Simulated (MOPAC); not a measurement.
# PM6-DH+ run of C2H8BNS (SMILES CCB(N)S), part 2 of 2

MOPAC 23.2.5. The steps go on from the part before.

**4. What came out**

What follows sums up all 2 parts.

Level: PM6-DH+.

| quantity | value |
| --- | --- |
| run 1, PM6-DH+: total energy at the end | -28.13591 Eh |
| run 1, PM6-DH+: dipole moment | 2.50 D |
| run 1, PM6-DH+: HOMO energy | -8.90 eV |
| run 1, PM6-DH+: LUMO energy | 0.53 eV |
| run 1, PM6-DH+: HOMO–LUMO gap | 9.43 eV |
| run 1, PM6-DH+: dispersion energy | -3.23 kJ/mol |
| run 1, PM6-DH+: heat of formation | -57.2 kcal/mol |
| doublet cation: total energy at the end | -27.82162 Eh |
| doublet cation: HOMO energy (over α and β) | -14.94 eV |
| doublet cation: LUMO energy (over α and β) | -8.15 eV |
| doublet cation: dispersion energy | -3.24 kJ/mol |
| doublet cation: heat of formation | 140.0 kcal/mol |
| doublet cation: ⟨S²⟩ | 0.770 |
| adiabatic ionisation energy (to the doublet cation, no zero-point term) | 8.552 eV |

**Reading.** The adiabatic ionisation energy (to the doublet cation, no zero-point term) is 8.55 eV (825 kJ/mol). The optimisation (run 1, PM6-DH+) took 36 steps and changed the energy by -0.053 eV. The optimisation (doublet cation) took 30 steps and changed the energy by -0.048 eV.

Timing: of two timed runs behind this (inputs of 13 atoms), the shorter took 0.28 s of wall time and the longer 0.3 s, on one thread of AMD EPYC 7R43 (Zen 3). Launch command of the longer: `mopac calc.mop`. The hosts were shared with other jobs, which can slow a run.
